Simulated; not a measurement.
# LiGaF2: one candidate of a structure search, part 2 of 2

The task: take a trial cell of LiGaF2 to zero force and stress.

DFT PBE, scalar-relativistic, plane waves, PAW.

## 4. Full relaxation

The end of the coarse run is made exact in the group found at a tolerance of 0.06 Å and reduced to its primitive cell.

Contents of input.yaml:

```yaml
crystal:
  lattice:
    - [3.0153321354, 0.0, 0.0]
    - [-1.5076660677, 2.6113542301, 0.0]
    - [0.0, 0.0, 6.067236365]
  atoms:
    - { symbol: Li, position: [0.0, 0.0, 0.5] }
    - { symbol: Ga, position: [0.0, 0.0, 0.0] }
    - { symbol: F, position: [0.3333333333, 0.6666666667, 0.3117817248] }
    - { symbol: F, position: [0.6666666667, 0.3333333333, 0.6882182752] }
basis:
  ecutwfc: 420
kpoints:
  mp_grid: { grid: [12, 12, 6] }
hamiltonian:
  xc: pbe
scf:
  occupations: { method: gaussian, width: 0.02 }
output:
  forces: true
  stress: true
  eigenvalues: true
relax:
  adjacent_minimum: "off"
  f_tol: 0.01
  max_steps: 80
  cell: { stress_tol: 0.05 }
```

Run with:

```bash
dft run input.yaml --threads 1 --pin off --max-ram 2048MiB --backend cpu --events-out ev --progress --plain --runs-dir out
```

Output, cut to the lines that bear on the results:

```text
Warning: RAYON_NUM_THREADS=1 ignored (pool sized by the plan → 1); use --threads N
[...]
Pseudopotentials: kind: paw
Pseudopotential: Li, paw, valence charge 3, recommended cutoff 420 eV (normal), Li.paw
Pseudopotential: Ga, paw, valence charge 13, recommended cutoff 420 eV (normal), Ga.paw
Pseudopotential: F, paw, valence charge 7, recommended cutoff 420 eV (normal), F.paw
Functional definition: PBE
[...]
Crystal: 4 atoms, lattice volume = 47.774 Å³
Basis set: ecut = 420 eV, 933 PW (Γ), exchange–correlation on 48×48×90 points (8 copies of the dense FFT grid, shifted against one another)
Bands: 19, of which v1, the nominal top of the filled ones, is band 15 counted from 1 (14 counted from 0)
Symmetry: 12 space group operations
Space group: P-3m1 (ITA 164), of the structure as read, at distance tolerance 3.6e-5 Å
k-points: 100 of 864
[...]
  k-point 0: bands = ["-38.6320", "-17.2619", "-17.0031", "-9.2792", "-9.2526", "-9.2526", "-9.1112", "-9.1112", "-2.8305", "1.2979", "2.2028", "2.2028", "2.2640", "2.3164", "2.3164", "8.5949", "13.0069", "16.7752", "16.7752"]
[...]
--- Relaxed structure (2 steps of the walk, 2 accepted, 1 SCFs on fresh bases) ---
  F+E_penalty+E_count = -5607.33033264 eV   max|allowed force component| = 1.929e-3 eV/Å   (the final SCF, on the basis selected at the relaxed cell)
  cell:  # Å, volume = 47.7860 Å³
    - [3.0147205376591772, 8.535790557512632e-34, 1.7576530458090862e-19]
    - [-1.5073602688295886, 2.6108245709235294, -8.788265229045431e-20]
    - [3.5366241587112614e-19, 0.0, 6.071225709090608]
  atoms:
    - { symbol: Li, position: [-2.407412430484045e-35, 7.286386123328416e-36, 0.49999999999999994] }
    - { symbol: Ga, position: [-1.215606621523997e-35, 2.6252597119801066e-35, 2.897817305224548e-70] }
    - { symbol: F, position: [0.3333333333333333, 0.6666666666666667, 0.31177003428694816] }
    - { symbol: F, position: [0.6666666666666667, 0.3333333333333333, 0.6882299657130517] }
```

Wall time 9.4 s (1 thread of Intel Xeon 6975P-C (Granite Rapids), shared host); peak memory 0.42 GiB.

Step by step:

```
step  energy from step 1 (eV/cell)  largest force component (eV/Å)  pressure (GPa)  volume (Å³)
   1                        0.0000                          0.0007            0.03        47.77
   2                        0.0000                          0.0019            0.00        47.79
   3                        0.0000                          0.0019            0.00        47.79
```

Step 1 is the start. Step 3 repeats the geometry before it on a plane-wave basis chosen anew for that cell, so its energy need not be comparable with the rows above.

|  | before | after | change |
| --- | --- | --- | --- |
| a (Å) | 3.015 | 3.015 | 0.0 % |
| b (Å) | 3.015 | 3.015 | 0.0 % |
| c (Å) | 6.067 | 6.071 | +0.1 % |
| volume (Å³/atom) | 11.94 | 11.95 | 0.0 % |
| shortest distance (Å) | 2.082 | 2.082 | 0.0 % |
| space group (0.01 Å) | P-3m1 | P-3m1 | same |

Forces and stress were held to the start's 12 operations: a distortion of lower symmetry was not tested.

## 5. Results

This closing draws on all 2 parts. Changes of volume or cell count from the first structure of part 1.

| quantity | value |
| --- | --- |
| symmetry at the end (tolerance 0.02 Å) | space group P-3m1 (No. 164) |
| conventional cell | a = 3.015 Å, b = 3.015 Å, c = 6.071 Å, α = 90.00°, β = 90.00°, γ = 120.00° |
| volume | 11.95 Å³/atom |
| energy over the elements (uncorrected; H, N, O, F and Cl as molecules) | -2.11 eV/atom |
| gap on the mesh | 0.68 eV |

The space group P-3m1 (No. 164) is kept, and the volume per atom grows by 10.2 % from the first guess. It lies below the elements, which doesn't yet make it stable: competing phases were not computed in this session. No finished test with a distortion of lower symmetry is shown, so the end may be a saddle point.
